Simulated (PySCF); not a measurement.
# FeH6S6 (-3): ligand-field states, part 2 of 3

PySCF 2.14.0. Atoms count from 0.

### 5 Ligand-field states: state-averaged CASSCF (bond length × 0.98) in water

The job: settings as JSON, then the geometry in Å.

```
{"job": {"kind": "lf", "basis": {"metal": "x2c-TZVPall", "ligand": "x2c-SVPall"}, "nevpt": true, "solvent": "water", "reuse": true}, "charge": -3, "metal": "Fe", "open_shell": "d5"}
Fe     0.000000     0.000000     0.000000
S      0.000000     0.000000     2.337300
H      1.320000     0.000000     2.587300
S      0.000000     0.000000    -2.337300
H     -1.320000     0.000000    -2.587300
S      2.337300     0.000000     0.000000
H      2.587300     1.320000     0.000000
S     -2.337300     0.000000     0.000000
H     -2.587300    -1.320000     0.000000
S      0.000000     2.337300     0.000000
H      0.000000     2.587300     1.320000
S     -0.000000    -2.337300     0.000000
H     -0.000000    -2.587300    -1.320000
```

Method: state-averaged CASSCF of the metal d shell, SC-NEVPT2 on the averaged canonical orbitals, state-interaction spin-orbit coupling.

Standard output:

```text
basis functions 186, electrons 131, active (5e, 5o)
start from the orbitals of the previous structure
stage 1: DIIS on the effective Fock matrix, level shift 0.30
cycle   1  E = -3664.3881710982  dE = -3.664e+03  max|g| = 2.195e+00
cycle   2  E = -3665.7067811553  dE = -1.319e+00  max|g| = 2.506e-01
cycle   3  E = -3664.9065953527  dE =  8.002e-01  max|g| = 9.055e-01
cycle   4  E = -3665.5869760263  dE = -6.804e-01  max|g| = 4.409e-01
cycle   5  E = -3665.2505531187  dE =  3.364e-01  max|g| = 6.936e-01
cycle   6  E = -3664.5235852181  dE =  7.270e-01  max|g| = 9.586e-01
cycle   7  E = -3665.7520084730  dE = -1.228e+00  max|g| = 1.190e-01
cycle   8  E = -3665.7672754099  dE = -1.527e-02  max|g| = 1.784e-01
cycle   9  E = -3665.7886829704  dE = -2.141e-02  max|g| = 1.130e-01
cycle  10  E = -3665.7845207200  dE =  4.162e-03  max|g| = 1.189e-01
cycle  11  E = -3665.8233221501  dE = -3.880e-02  max|g| = 1.151e-01
cycle  12  E = -3665.7794058041  dE =  4.392e-02  max|g| = 1.474e-01
cycle  13  E = -3665.6367231848  dE =  1.427e-01  max|g| = 3.444e-01
cycle  14  E = -3665.3007853568  dE =  3.359e-01  max|g| = 7.109e-01
cycle  15  E = -3664.9184125662  dE =  3.824e-01  max|g| = 9.093e-01
stage 2: quasi-Newton rotations from the point of smallest gradient
cycle  17  E = -3665.8260597843  dE = -3.738e-02  max|g| = 1.611e-01
cycle  18  E = -3665.8440207373  dE = -1.796e-02  max|g| = 4.566e-02
cycle  19  E = -3665.8455429341  dE = -1.522e-03  max|g| = 4.918e-03
cycle  20  E = -3665.8456019673  dE = -5.903e-05  max|g| = 1.548e-03
cycle  21  E = -3665.8456104201  dE = -8.453e-06  max|g| = 5.273e-04
cycle  22  E = -3665.8456111523  dE = -7.321e-07  max|g| = 7.858e-05
cycle  23  E = -3665.8456111855  dE = -3.321e-08  max|g| = 3.226e-05
cycle  24  E = -3665.8456111904  dE = -4.858e-09  max|g| = 1.222e-05
cycle  25  E = -3665.8456111906  dE = -2.674e-10  max|g| = 2.675e-06
converged average energy = -3665.8456111906

 mult deg   label        CASSCF/cm-1   NEVPT2/cm-1
   2   2   2Eg                 0.0           0.0
   2   1   2Ag                 7.5         217.9
   6   1   6Ag            -24395.8         609.9
   4   2   4Eg             -5707.4        6696.8
   4   1   4Ag             -5717.1        6718.1
   4   1   4Ag               400.7       13706.1
   4   2   4Eg               531.7       13873.5
   2   1   2Ag              7716.4       19984.3
   2   2   2Eg              7741.5       19985.0
   2   1   2Ag              9040.9       21269.3
   2   1   2Ag             10931.7       23348.6
   2   2   2Eg             10985.6       23450.6
   4   1   4Ag              4015.4       26207.9
   2   2   2Eg             13366.5       26385.6
   4   2   4Eg              4658.5       26572.7
   2   2   2Eg             18663.5       30159.0
   2   1   2Ag             18773.6       30305.9
   4   2   4Eg             10891.3       30618.1
   4   1   4Ag             10996.6       30765.7
   4   2   4Eg             12196.3       32548.1
   2   1   2Ag             22111.6       34684.5
   2   2   2Eg             22229.0       34864.8
   2   1   2Ag             16518.1       37866.0
   4   1   4Ag             21100.8       38273.0
   2   1   2Ag             25511.9       38361.1
   2   2   2Eg             20422.4       38442.3
   2   1   2Ag             19903.3       38486.7
   2   2   2Eg             19919.9       38646.1
   4   1   4Ag             20233.3       44074.4
   4   2   4Eg             20485.5       44885.7
   2   2   2Eg             26908.9       45096.9
   2   2   2Eg             26789.6       45217.2
   2   1   2Ag             26851.8       45821.3
   2   2   2Eg             29500.8       45985.9
   2   1   2Ag             29674.8       46471.5
   2   1   2Ag             29725.6       48176.9
   2   2   2Eg             29821.1       48267.7
   2   1   2Ag             29267.6       48657.9
   2   1   2Ag             36273.5       49494.5
   4   2   4Eg             30385.5       51622.5
   4   1   4Ag             30522.2       51987.0
   2   2   2Eg             35926.3       55188.7
   2   1   2Ag             37673.1       58856.1
   4   2   4Eg             34687.6       59223.2
   4   1   4Ag             34721.0       59244.7
   2   2   2Eg             37554.7       59817.2
   2   2   2Eg             37843.1       59910.4
   2   1   2Ag             37601.0       59973.7
   2   2   2Eg             38890.9       61985.9
   2   1   2Ag             39044.9       62924.3
   2   2   2Eg             52456.0       63596.3
   2   1   2Ag             41282.6       65451.3
   2   2   2Eg             51037.0       68847.5
   2   1   2Ag             51825.2       69202.2
   2   2   2Eg             51908.2       69251.2
   2   2   2Eg             56194.8       71153.8
   2   1   2Ag             56367.2       71446.5
   2   1   2Ag             49806.1       75986.7
   2   2   2Eg             50195.6       76651.9
   2   1   2Ag             60295.5       77308.2

spin-orbit levels / cm-1
      0.00  x2  2Eg 0.77 2Ag 0.22
    684.24  x2  2Eg 0.98
    832.22  x2  2Ag 0.75 2Eg 0.21
   1045.77  x2  6Ag 0.99
   1046.26  x2  6Ag 0.98
   1049.01  x2  6Ag 0.97
   7173.96  x2  4Eg 0.91 4Ag 0.08
   7180.80  x2  4Eg 0.72 4Ag 0.27
   7217.91  x2  4Eg 0.93 4Ag 0.06
   7231.90  x2  4Eg 0.58 4Ag 0.41
   7232.81  x2  4Ag 0.72 4Eg 0.27
   7289.52  x2  4Eg 0.55 4Ag 0.45
  14174.55  x2  4Ag 0.96 4Eg 0.04
  14183.12  x2  4Ag 0.98
  14327.63  x2  4Eg 0.98
  14346.32  x2  4Eg 0.98
  14362.06  x2  4Eg 0.98
  14375.13  x2  4Eg 1.00
  20321.38  x2  2Eg 0.99
  20327.43  x2  2Ag 0.67 2Eg 0.32
  20656.78  x2  2Eg 0.67 2Ag 0.33
  21750.91  x2  2Ag 0.99
  23799.90  x2  2Ag 0.85 2Eg 0.13
  23902.79  x2  2Eg 0.85 2Ag 0.14
  23940.43  x2  2Eg 0.99
  26696.12  x2  4Ag 0.99
  26697.50  x2  4Ag 0.99
  26859.19  x2  2Eg 0.99
  26865.56  x2  2Eg 0.99
  27066.68  x2  4Eg 0.99
```

It took 23 s on 1 thread of Arm Neoverse V1, shared host; peak memory 0.61 GiB.

Warnings kept with the result: strongly covalent, metal-shell active space is small for this complex.

In short:

```tsv
quantity	value
spin-orbit constant ζ	401 cm⁻¹
```

Powder susceptibility:

```tsv
T (K)	χT (cm³ K/mol)	μ(eff)
2	0.570	2.13
20	0.602	2.19
100	0.742	2.44
300	1.088	2.95
```

### 6 Ligand-field states: state-averaged CASSCF (bond length × 1.02) in water

The job: settings as JSON, then the geometry in Å.

```
{"job": {"kind": "lf", "basis": {"metal": "x2c-TZVPall", "ligand": "x2c-SVPall"}, "nevpt": true, "solvent": "water", "reuse": true}, "charge": -3, "metal": "Fe", "open_shell": "d5"}
Fe     0.000000     0.000000     0.000000
S      0.000000     0.000000     2.432700
H      1.320000     0.000000     2.682700
S      0.000000     0.000000    -2.432700
H     -1.320000     0.000000    -2.682700
S      2.432700     0.000000     0.000000
H      2.682700     1.320000     0.000000
S     -2.432700     0.000000     0.000000
H     -2.682700    -1.320000     0.000000
S      0.000000     2.432700     0.000000
H      0.000000     2.682700     1.320000
S     -0.000000    -2.432700     0.000000
H     -0.000000    -2.682700    -1.320000
```

Method: state-averaged CASSCF of the metal d shell, SC-NEVPT2 on the averaged canonical orbitals, state-interaction spin-orbit coupling.

Standard output:

```text
basis functions 186, electrons 131, active (5e, 5o)
start from the orbitals of the previous structure
stage 1: DIIS on the effective Fock matrix, level shift 0.30
cycle   1  E = -3664.0939502855  dE = -3.664e+03  max|g| = 2.516e+00
cycle   2  E = -3665.3459118550  dE = -1.252e+00  max|g| = 6.727e-01
cycle   3  E = -3665.3192633492  dE =  2.665e-02  max|g| = 1.042e+00
cycle   4  E = -3665.7127892984  dE = -3.935e-01  max|g| = 3.012e-01
cycle   5  E = -3664.1394676016  dE =  1.573e+00  max|g| = 1.245e+00
cycle   6  E = -3660.7586971783  dE =  3.381e+00  max|g| = 1.944e+00
cycle   7  E = -3659.8050716230  dE =  9.536e-01  max|g| = 2.376e+00
cycle   8  E = -3660.0992714598  dE = -2.942e-01  max|g| = 2.273e+00
cycle   9  E = -3660.2703748798  dE = -1.711e-01  max|g| = 2.234e+00
cycle  10  E = -3660.3745304817  dE = -1.042e-01  max|g| = 2.199e+00
cycle  11  E = -3660.4350381738  dE = -6.051e-02  max|g| = 2.174e+00
cycle  12  E = -3660.4622769389  dE = -2.724e-02  max|g| = 2.164e+00
cycle  13  E = -3660.4679509887  dE = -5.674e-03  max|g| = 2.163e+00
cycle  14  E = -3661.0130738195  dE = -5.451e-01  max|g| = 1.864e+00
cycle  15  E = -3664.3624551622  dE = -3.349e+00  max|g| = 1.023e+00
stage 2: quasi-Newton rotations from the point of smallest gradient
cycle  17  E = -3665.8255573094  dE = -1.128e-01  max|g| = 1.948e-01
cycle  18  E = -3665.8449585255  dE = -1.940e-02  max|g| = 1.533e-01
cycle  20  E = -3665.8749609757  dE = -3.000e-02  max|g| = 5.230e-02
cycle  21  E = -3665.8862372097  dE = -1.128e-02  max|g| = 2.189e-02
cycle  22  E = -3665.8885354443  dE = -2.298e-03  max|g| = 9.048e-03
cycle  23  E = -3665.8888369552  dE = -3.015e-04  max|g| = 5.874e-03
cycle  24  E = -3665.8889018693  dE = -6.491e-05  max|g| = 4.628e-03
cycle  25  E = -3665.8889252185  dE = -2.335e-05  max|g| = 1.556e-03
cycle  26  E = -3665.8889297955  dE = -4.577e-06  max|g| = 2.767e-04
cycle  27  E = -3665.8889299181  dE = -1.226e-07  max|g| = 1.536e-04
cycle  28  E = -3665.8889300548  dE = -1.367e-07  max|g| = 6.179e-05
cycle  29  E = -3665.8889300606  dE = -5.768e-09  max|g| = 2.071e-05
cycle  30  E = -3665.8889300618  dE = -1.209e-09  max|g| = 6.176e-06
converged average energy = -3665.8889300618

 mult deg   label        CASSCF/cm-1   NEVPT2/cm-1
   6   1   6Ag                 0.0           0.0
   2   2   2Eg             30003.1        7176.1
   2   1   2Ag             30026.6        7399.8
   4   2   4Eg             21899.1       10120.3
   4   1   4Ag             21896.6       10149.6
   4   1   4Ag             27485.6       17588.9
   4   2   4Eg             27609.0       17779.9
   2   2   2Eg             35687.1       23915.2
   2   1   2Ag             35670.9       23923.7
   2   1   2Ag             36856.7       25087.9
   4   1   4Ag             29314.1       26513.9
   4   2   4Eg             29878.6       26862.7
   2   1   2Ag             38586.1       27218.1
   2   2   2Eg             38648.9       27335.0
   4   2   4Eg             36514.0       30581.5
   2   2   2Eg             40775.8       30716.7
   4   1   4Ag             36615.9       30755.7
   4   2   4Eg             37563.6       32914.5
   2   1   2Ag             46315.8       34051.1
   2   2   2Eg             46201.0       34115.3
   2   1   2Ag             49369.1       37693.6
   2   2   2Eg             49468.1       38071.1
   4   1   4Ag             46873.2       38779.9
   2   1   2Ag             42217.4       38846.5
   2   2   2Eg             46633.5       39049.8
   2   2   2Eg             45786.2       40564.5
   2   1   2Ag             45788.1       40579.5
   2   1   2Ag             52585.5       42437.2
   4   1   4Ag             43890.1       43865.5
   4   2   4Eg             44069.9       44327.8
   2   2   2Eg             52891.3       45754.7
   2   1   2Ag             52610.9       46120.6
   2   2   2Eg             55834.2       46386.9
   2   2   2Eg             52585.7       46534.5
   2   1   2Ag             55982.6       46777.4
   2   2   2Eg             55544.3       49267.8
   2   1   2Ag             55413.4       49283.3
   2   1   2Ag             54777.1       49814.0
   4   2   4Eg             55080.6       50137.2
   4   1   4Ag             55170.3       50440.7
   2   1   2Ag             63118.7       50873.7
   2   2   2Eg             61011.8       56503.7
   4   2   4Eg             57972.5       56837.9
   4   1   4Ag             58001.9       56857.7
   2   2   2Eg             63508.8       58978.9
   2   1   2Ag             63412.9       59180.5
   2   2   2Eg             61897.6       59500.5
   2   1   2Ag             61897.3       59576.7
   2   1   2Ag             61784.6       60671.0
   2   2   2Eg             61665.7       60880.6
   2   1   2Ag             64791.7       62842.5
   2   2   2Eg             79503.3       64898.0
   2   2   2Eg             75769.2       68488.3
   2   1   2Ag             76930.0       68695.9
   2   2   2Eg             76990.9       68918.4
   2   2   2Eg             81934.0       71669.7
   2   1   2Ag             82076.9       71939.9
   2   1   2Ag             71980.3       73850.9
   2   2   2Eg             72299.4       74430.8
   2   1   2Ag             84884.1       76617.5

spin-orbit levels / cm-1
      0.00  x2  6Ag 1.00
      0.17  x2  6Ag 1.00
      0.18  x2  6Ag 1.00
   6676.09  x2  2Eg 0.75 2Ag 0.21
   7367.17  x2  2Eg 0.98
   7518.17  x2  2Ag 0.76 2Eg 0.22
  10147.07  x2  4Eg 0.95 4Ag 0.04
  10157.96  x2  4Eg 0.66 4Ag 0.33
  10213.42  x2  4Eg 0.95
  10223.83  x2  4Ag 0.66 4Eg 0.33
  10238.53  x2  4Eg 0.87 4Ag 0.11
  10261.96  x2  4Ag 0.81 4Eg 0.18
  17588.69  x2  4Ag 0.90 4Eg 0.10
  17606.96  x2  4Ag 0.96 4Eg 0.03
  17761.39  x2  4Eg 0.96 4Ag 0.03
  17799.30  x2  4Eg 0.93 4Ag 0.07
  17826.34  x2  4Eg 0.97 4Ag 0.03
  17850.10  x2  4Eg 1.00
  23764.38  x2  2Eg 0.98
  23777.28  x2  2Ag 0.64 2Eg 0.33
  24116.75  x2  2Eg 0.65 2Ag 0.34
  25112.67  x2  2Ag 0.99
  26573.03  x2  4Ag 0.97
  26575.14  x2  4Ag 0.97
  26691.10  x2  4Eg 0.75 2Eg 0.13 2Ag 0.12
  26801.42  x2  4Eg 0.81 2Ag 0.10 2Eg 0.07
  26813.89  x2  4Eg 0.84 2Eg 0.14
  26924.34  x2  4Eg 0.98
  27391.25  x2  2Ag 0.73 4Eg 0.20 2Eg 0.07
  27469.50  x2  2Eg 0.85 4Eg 0.14
```

Run time: 26 s. Hardware: 1 thread of Arm Neoverse V1, shared host; peak memory 0.57 GiB.

Key values:

```tsv
quantity	value
spin-orbit constant ζ	408 cm⁻¹
```

Powder susceptibility:

```tsv
T (K)	χT (cm³ K/mol)	μ(eff)
2	4.378	5.92
20	4.380	5.92
100	4.380	5.92
300	4.380	5.92
```

### 7 Ligand-field states: state-averaged CASSCF (bond length × 1.05) in water

The job: settings as JSON, then the geometry in Å.

```
{"job": {"kind": "lf", "basis": {"metal": "x2c-TZVPall", "ligand": "x2c-SVPall"}, "nevpt": true, "solvent": "water", "reuse": true}, "charge": -3, "metal": "Fe", "open_shell": "d5"}
Fe     0.000000     0.000000     0.000000
S      0.000000     0.000000     2.504200
H      1.320000     0.000000     2.754200
S      0.000000     0.000000    -2.504200
H     -1.320000     0.000000    -2.754200
S      2.504200     0.000000     0.000000
H      2.754200     1.320000     0.000000
S     -2.504200     0.000000     0.000000
H     -2.754200    -1.320000     0.000000
S      0.000000     2.504200     0.000000
H      0.000000     2.754200     1.320000
S     -0.000000    -2.504200     0.000000
H     -0.000000    -2.754200    -1.320000
```

With the program's defaults for keys left out, this is: state-averaged CASSCF of the metal d shell, SC-NEVPT2 on the averaged canonical orbitals, state-interaction spin-orbit coupling.

Standard output:

```text
basis functions 186, electrons 131, active (5e, 5o)
start from the orbitals of the previous structure
stage 1: DIIS on the effective Fock matrix, level shift 0.30
cycle   1  E = -3665.1394154907  dE = -3.665e+03  max|g| = 1.424e+00
cycle   2  E = -3665.8418121509  dE = -7.024e-01  max|g| = 2.010e-01
cycle   3  E = -3665.3366007812  dE =  5.052e-01  max|g| = 6.605e-01
cycle   4  E = -3665.4726267100  dE = -1.360e-01  max|g| = 6.033e-01
cycle   5  E = -3664.2279014785  dE =  1.245e+00  max|g| = 9.678e-01
cycle   6  E = -3663.5076829474  dE =  7.202e-01  max|g| = 1.324e+00
cycle   7  E = -3663.6064865910  dE = -9.880e-02  max|g| = 1.150e+00
cycle   8  E = -3664.1264074043  dE = -5.199e-01  max|g| = 9.542e-01
cycle   9  E = -3664.3827200319  dE = -2.563e-01  max|g| = 8.945e-01
cycle  10  E = -3664.6760436345  dE = -2.933e-01  max|g| = 7.898e-01
cycle  11  E = -3664.7448085735  dE = -6.876e-02  max|g| = 7.747e-01
cycle  12  E = -3664.7340233846  dE =  1.079e-02  max|g| = 7.350e-01
cycle  13  E = -3664.5420733866  dE =  1.919e-01  max|g| = 8.196e-01
cycle  14  E = -3664.3124033547  dE =  2.297e-01  max|g| = 9.116e-01
cycle  15  E = -3665.2263723424  dE = -9.140e-01  max|g| = 4.741e-01
stage 2: quasi-Newton rotations from the point of smallest gradient
cycle  17  E = -3665.8999167178  dE = -5.810e-02  max|g| = 6.546e-02
cycle  19  E = -3665.9034416225  dE = -3.525e-03  max|g| = 2.146e-02
cycle  20  E = -3665.9048535327  dE = -1.412e-03  max|g| = 3.488e-03
cycle  21  E = -3665.9049648285  dE = -1.113e-04  max|g| = 2.662e-03
cycle  22  E = -3665.9049878031  dE = -2.297e-05  max|g| = 5.199e-04
cycle  23  E = -3665.9049888546  dE = -1.052e-06  max|g| = 1.263e-04
cycle  24  E = -3665.9049890079  dE = -1.533e-07  max|g| = 3.187e-05
cycle  25  E = -3665.9049890198  dE = -1.189e-08  max|g| = 1.467e-05
cycle  26  E = -3665.9049890219  dE = -2.078e-09  max|g| = 4.445e-06
converged average energy = -3665.9049890219

 mult deg   label        CASSCF/cm-1   NEVPT2/cm-1
   6   1   6Ag                 0.0           0.0
   2   2   2Eg             33257.3       11688.1
   2   1   2Ag             33287.1       11919.4
   4   2   4Eg             23763.5       12443.9
   4   1   4Ag             23764.5       12477.4
   4   1   4Ag             28897.6       20153.1
   4   2   4Eg             29014.7       20352.2
   2   2   2Eg             37716.2       26541.7
   2   1   2Ag             37704.8       26556.3
   4   1   4Ag             29821.3       27015.0
   4   2   4Eg             30337.8       27359.0
   2   1   2Ag             38816.9       27654.8
   2   1   2Ag             40417.3       29835.0
   2   2   2Eg             40484.0       29965.5
   4   2   4Eg             37306.0       30940.2
   4   1   4Ag             37404.1       31128.8
   4   2   4Eg             38111.9       33464.7
   2   2   2Eg             42367.3       33625.4
   2   1   2Ag             48052.1       36544.9
   2   2   2Eg             48006.7       36893.0
   2   2   2Eg             47681.5       39377.7
   4   1   4Ag             47646.5       39513.9
   2   1   2Ag             42935.0       39683.9
   2   1   2Ag             50908.9       40387.7
   2   2   2Eg             50976.9       40768.3
   2   2   2Eg             46570.5       41260.1
   2   1   2Ag             46574.9       41272.3
   4   1   4Ag             43285.5       43577.0
   4   2   4Eg             43435.4       43969.4
   2   1   2Ag             54000.8       44205.9
   2   2   2Eg             53805.8       46735.0
   2   2   2Eg             57025.6       47172.0
   2   2   2Eg             53375.9       47319.6
   2   1   2Ag             53394.5       47351.7
   2   1   2Ag             57140.9       47597.4
   4   2   4Eg             55389.2       49975.0
   2   1   2Ag             56103.8       50188.7
   4   1   4Ag             55450.9       50226.4
   2   2   2Eg             56256.5       50233.3
   2   1   2Ag             55303.2       50804.5
   2   1   2Ag             64580.6       52220.0
   4   2   4Eg             57364.3       55764.0
   4   1   4Ag             57391.1       55781.2
   2   2   2Eg             61300.5       58092.4
   2   1   2Ag             63642.6       58970.5
   2   2   2Eg             63774.7       59069.9
   2   2   2Eg             61812.5       59198.2
   2   1   2Ag             61799.9       59297.7
   2   2   2Eg             61085.8       59411.6
   2   1   2Ag             61326.7       60227.8
   2   1   2Ag             64376.8       61605.0
   2   2   2Eg             81037.8       66774.6
   2   2   2Eg             76037.1       68081.8
   2   1   2Ag             77348.8       68917.5
   2   2   2Eg             77387.8       69103.4
   2   2   2Eg             82720.3       72278.9
   2   1   2Ag             82844.5       72526.9
   2   1   2Ag             70500.7       72568.4
   2   2   2Eg             70779.6       73122.8
   2   2   2Eg             84966.0       76351.0

spin-orbit levels / cm-1
      0.00  x2  6Ag 1.00
      0.09  x2  6Ag 1.00
      0.11  x2  6Ag 1.00
  11036.63  x2  2Eg 0.65 2Ag 0.19 4Eg 0.12
  11697.38  x2  2Eg 0.76 4Eg 0.16 4Ag 0.08
  11812.83  x2  2Ag 0.53 4Eg 0.18 2Eg 0.16
  12477.51  x2  4Eg 0.99
  12494.92  x2  4Ag 0.59 4Eg 0.40
  12568.78  x2  4Eg 0.71 4Ag 0.29
  12684.43  x2  4Eg 0.79 2Eg 0.18
  12688.94  x2  4Eg 0.44 4Ag 0.33 2Eg 0.23
  12756.83  x2  4Ag 0.53 2Ag 0.27 4Eg 0.20
  20136.86  x2  4Ag 0.86 4Eg 0.14
  20162.03  x2  4Ag 0.95 4Eg 0.04
  20318.18  x2  4Eg 0.96 4Ag 0.04
  20366.86  x2  4Eg 0.90 4Ag 0.10
  20398.63  x2  4Eg 0.96 4Ag 0.04
  20426.68  x2  4Eg 1.00
  26251.20  x2  2Eg 0.81 4Ag 0.15 4Eg 0.04
  26269.17  x2  2Ag 0.53 2Eg 0.28 4Ag 0.15
  26639.23  x2  2Eg 0.55 2Ag 0.29 4Eg 0.15
  27143.91  x2  4Ag 0.79 4Eg 0.11 2Ag 0.06
  27151.11  x2  4Ag 0.79 4Eg 0.11 2Eg 0.10
  27333.64  x2  4Eg 0.98
  27431.80  x2  4Eg 0.85 2Eg 0.09 4Ag 0.05
  27434.42  x2  4Eg 0.84 2Ag 0.06 4Ag 0.06
  27511.34  x2  4Eg 0.84 2Eg 0.10 2Ag 0.06
  27667.82  x2  2Ag 0.98
  29882.82  x2  2Ag 0.97
  30002.11  x2  2Eg 0.98
```

Run time: 24 s. Hardware: 1 thread of Arm Neoverse V1, shared host; peak memory 0.59 GiB.

From this job:

```tsv
quantity	value
spin-orbit constant ζ	412 cm⁻¹
```

Powder susceptibility:

```tsv
T (K)	χT (cm³ K/mol)	μ(eff)
2	4.382	5.92
20	4.382	5.92
100	4.382	5.92
300	4.382	5.92
```

(Continued in part 3 of 3.)
